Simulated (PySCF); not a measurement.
**SnF2 (SMILES [F][Sn][F]) at QCISD(T)/STO-3G**

Aim: the energy change on altering one bond length of SnF2 at QCISD(T)/STO-3G, from 2 runs. The job is set up through a Python script.

The calculation is run with PySCF 2.14.0.

7 further runs of the same task are left out: 7 set aside as unsound or not needed.

## (1) The structure to begin with

SnF2 has 3 atoms, charge 0, and is taken as a singlet. SMILES: `[F][Sn][F]`. Geometry: a GFN2-xTB relaxation, a rough one for these elements and not checked as a minimum.

Bond lengths: Sn1–F2 2.077 Å, Sn1–F3 2.076 Å. Angles: F2–Sn1–F3 102.6°.

## (2) A single-point energy at QCISD(T)/STO-3G

Contents of run.py:

```python
from pyscf import gto, scf, cc

molecule = gto.Mole()
molecule.atom = '''
Sn   0.005290  -0.007560  -0.865150
F    1.618310  -0.021230   0.443060
F   -1.623610   0.028790   0.422090
'''
molecule.basis = 'sto-3g'
molecule.verbose = 4
molecule.charge = 0
molecule.spin = 0
molecule.max_memory = 1860
molecule.build()

myscf = scf.RHF(molecule)
myscf.conv_tol = 1e-10
myscf.kernel()
if not myscf.converged:
    myscf = myscf.newton().run(myscf.mo_coeff, myscf.mo_occ)

mycc = cc.QCISD(myscf, frozen=20)
mycc.kernel()
e_t = mycc.qcisd_t()
energy = mycc.e_tot + e_t
print(f'total energy: {energy:.8f} hartree')
```

Command:

```sh
OMP_NUM_THREADS=1 python run.py
```

Log:

```text
PySCF version 2.14.0

[INPUT] num. atoms = 3
[INPUT] num. electrons = 68
[INPUT] charge = 0
[INPUT] spin (= nelec alpha-beta = 2S) = 0
[INPUT] symmetry False subgroup None
[INPUT] Mole.unit = angstrom
[INPUT] Symbol           X                Y                Z      unit          X                Y                Z       unit  Magmom
[INPUT]  1 Sn     0.005290000000  -0.007560000000  -0.865150000000 AA    0.009996651199  -0.014286329502  -1.634896556667 Bohr   0.0
[INPUT]  2 F      1.618310000000  -0.021230000000   0.443060000000 AA    3.058162684645  -0.040118885625   0.837262056750 Bohr   0.0
[INPUT]  3 F     -1.623610000000   0.028790000000   0.422090000000 AA   -3.068178233105   0.054405215126   0.797634499918 Bohr   0.0

nuclear repulsion = 242.558609252365
number of shells = 17
number of NR pGTOs = 111
number of NR cGTOs = 37
basis = sto-3g
ecp = {}

******** <class 'pyscf.scf.hf.RHF'> ********
method = RHF
initial guess = minao
damping factor = 0
level_shift factor = 0
DIIS = <class 'pyscf.scf.diis.CDIIS'>
diis_start_cycle = 1
diis_space = 8
diis_damp = 0
SCF conv_tol = 1e-10
SCF conv_tol_grad = None
SCF max_cycles = 50
direct_scf = True
direct_scf_tol = 1e-13
Set gradient conv threshold to 1e-05
Initial guess from minao.
init E= -6141.68841586091
  HOMO = -0.621805645031955  LUMO = -0.350638501685361  gap/eV = 7.37883
cycle= 1 E= -6159.1820592085  delta_E= -17.5  |g|= 0.43  |ddm|= 1.95
  HOMO = -0.155485347383095  LUMO = 0.123768804355097  gap/eV = 7.59889
cycle= 2 E= -6159.28705180881  delta_E= -0.105  |g|= 0.191  |ddm|= 1.28
  HOMO = -0.204984763446396  LUMO = 0.152955317935154  gap/eV = 9.74005
cycle= 3 E= -6159.30736019407  delta_E= -0.0203  |g|= 0.041  |ddm|= 0.367
  HOMO = -0.206724679141506  LUMO = 0.154334513358037  gap/eV = 9.82492
cycle= 4 E= -6159.30966927233  delta_E= -0.00231  |g|= 0.0168  |ddm|= 0.153
  HOMO = -0.203671875792183  LUMO = 0.155610927635517  gap/eV = 9.77658
cycle= 5 E= -6159.31020144462  delta_E= -0.000532  |g|= 0.00283  |ddm|= 0.101
  HOMO = -0.203492389534357  LUMO = 0.155824858849671  gap/eV = 9.77752
cycle= 6 E= -6159.3102135339  delta_E= -1.21e-05  |g|= 0.000553  |ddm|= 0.0128
  HOMO = -0.203395686811574  LUMO = 0.155819824455215  gap/eV = 9.77475
cycle= 7 E= -6159.31021389153  delta_E= -3.58e-07  |g|= 7.54e-05  |ddm|= 0.00255
  HOMO = -0.203383588577275  LUMO = 0.155824238034134  gap/eV = 9.77454
cycle= 8 E= -6159.3102138983  delta_E= -6.78e-09  |g|= 2.46e-05  |ddm|= 0.000301
  HOMO = -0.203382620529669  LUMO = 0.155822464339773  gap/eV = 9.77447
cycle= 9 E= -6159.31021389917  delta_E= -8.66e-10  |g|= 8.49e-06  |ddm|= 0.000114
  HOMO = -0.20338204901534  LUMO = 0.15582255425017  gap/eV = 9.77446
cycle= 10 E= -6159.31021389925  delta_E= -7.82e-11  |g|= 1.59e-06  |ddm|= 3.91e-05
  HOMO = -0.203381654654798  LUMO = 0.155822905684279  gap/eV = 9.77445
Extra cycle  E= -6159.31021389925  delta_E= -9.09e-13  |g|= 8.13e-07  |ddm|= 4.28e-06
converged SCF energy = -6159.31021389925

******** <class 'pyscf.cc.qcisd.QCISD'> ********
QCISD nocc = 14, nmo = 17
frozen orbitals 20
max_cycle = 50
direct = 0
conv_tol = 1e-07
conv_tol_normt = 1e-05
diis_space = 6
diis_start_cycle = 0
diis_start_energy_diff = 1e+09
Init t2, MP2 energy = -6159.38578637864  E_corr(MP2) -0.0755724793920511
Init E_corr(QCISD) = -0.0755724793925755
cycle = 1  E_corr(QCISD) = -0.081853329555262  dE = -0.00628085016  norm(t1,t2) = 0.107421
cycle = 2  E_corr(QCISD) = -0.0972027529743274  dE = -0.0153494234  norm(t1,t2) = 0.0516647
cycle = 3  E_corr(QCISD) = -0.096740262601163  dE = 0.000462490373  norm(t1,t2) = 0.0412007
cycle = 4  E_corr(QCISD) = -0.102957437605487  dE = -0.006217175  norm(t1,t2) = 0.0181436
cycle = 5  E_corr(QCISD) = -0.103392554782676  dE = -0.000435117177  norm(t1,t2) = 0.00767668
cycle = 6  E_corr(QCISD) = -0.103658870956764  dE = -0.000266316174  norm(t1,t2) = 0.0042654
cycle = 7  E_corr(QCISD) = -0.103803609220513  dE = -0.000144738264  norm(t1,t2) = 0.00106386
cycle = 8  E_corr(QCISD) = -0.103760501443739  dE = 4.31077768e-05  norm(t1,t2) = 0.000363309
cycle = 9  E_corr(QCISD) = -0.10376897267665  dE = -8.47123291e-06  norm(t1,t2) = 0.000169479
cycle = 10  E_corr(QCISD) = -0.103764980278797  dE = 3.99239785e-06  norm(t1,t2) = 5.64902e-05
cycle = 11  E_corr(QCISD) = -0.103766769244978  dE = -1.78896618e-06  norm(t1,t2) = 2.52871e-05
cycle = 12  E_corr(QCISD) = -0.103768078545803  dE = -1.30930082e-06  norm(t1,t2) = 9.3652e-06
cycle = 13  E_corr(QCISD) = -0.103768248116441  dE = -1.69570638e-07  norm(t1,t2) = 3.72364e-06
cycle = 14  E_corr(QCISD) = -0.103768300102479  dE = -5.19860389e-08  norm(t1,t2) = 1.74946e-06
QCISD converged
E(QCISD) = -6159.41398219935  E_corr = -0.1037683001024794
QCISD(T) correction = -0.00934726416790928
total energy: -6159.42332946 hartree
```

It took 0.9 s on 1 thread of Arm Neoverse V1, shared host; peak memory 0.1 GiB.

## (3) The distorted shape

Contents of mol.xyz:

```xyz
3
F2Sn
Sn    -0.317347    -0.004826    -1.126819
F      1.618310    -0.021230     0.443060
F     -1.946247     0.031524     0.160421
```

Contents of input.py:

```python
from pyscf import gto, cc

mol = gto.M(
    atom='mol.xyz',
    basis='sto-3g',
    spin=0,
    verbose=3,
    max_memory=1860,
)

calc0 = mol.RHF()
calc0.conv_tol = 1e-10
calc0.kernel()
if not calc0.converged:
    calc0 = calc0.newton().run(calc0.mo_coeff, calc0.mo_occ)

mycc = cc.QCISD(calc0, frozen=20)
mycc.kernel()
e_t = mycc.qcisd_t()
etot = mycc.e_tot + e_t
print(f'total energy: {etot:.8f} hartree')
```

Command:

```sh
OMP_NUM_THREADS=1 python input.py
```

Log:

```text
converged SCF energy = -6159.22291856746
E(QCISD) = -6159.36001691394  E_corr = -0.1370983464774425
QCISD(T) correction = -0.0080504643223768
total energy: -6159.36806738 hartree
```

Wall time 1.1 s (1 thread of Arm Neoverse V1, shared host); peak memory 0.12 GiB.

## (4) Results

At QCISD(T)/STO-3G, 20 core orbitals frozen:

| quantity | value |
| --- | --- |
| first shape: total energy | -6159.42333 Eh |
| first shape: dipole moment (Hartree–Fock density) | 1.12 D |
| first shape: HOMO energy (Hartree–Fock orbitals) | -5.53 eV |
| first shape: LUMO energy (Hartree–Fock orbitals) | 4.24 eV |
| first shape: HOMO–LUMO gap (Hartree–Fock orbitals) | 9.77 eV |
| first shape: correlation energy (20 core orbitals frozen) | -113.1 mEh |
| first shape: (T) correction | -9.35 mEh |
| first shape: T1 diagnostic | 0.033 |
| distorted shape: total energy | -6159.36807 Eh |
| distorted shape: dipole moment (Hartree–Fock density) | 1.90 D |
| distorted shape: HOMO energy (Hartree–Fock orbitals) | -5.20 eV |
| distorted shape: LUMO energy (Hartree–Fock orbitals) | 3.83 eV |
| distorted shape: HOMO–LUMO gap (Hartree–Fock orbitals) | 9.03 eV |
| distorted shape: correlation energy (20 core orbitals frozen) | -145.1 mEh |
| distorted shape: (T) correction | -8.05 mEh |
| distorted shape: T1 diagnostic | 0.047 |
| energy change with the Sn1–F2 bond stretched from 2.077 to 2.492 Å | 1.504 eV |

What this shows: With the Sn1–F2 bond stretched from 2.077 to 2.492 Å the energy rises by 1.50 eV (145 kJ/mol). The first shape isn't relaxed at this level, so the change isn't measured from a minimum. The minimal basis adds a large error of its own. The T1 diagnostic (first shape) of 0.033 is above the customary mark for such species, so a single reference may not serve. Mulliken charges (first shape) of the mean-field density run from -0.34 on F2 to +0.67 on Sn1; they depend strongly on the basis. The triples (first shape) make up 8.3 % of the correlation energy. Relativity is left out (first shape) although the molecule holds a heavy atom. The T1 diagnostic (distorted shape) of 0.047 is above the customary mark for such species, so a single reference may not serve.
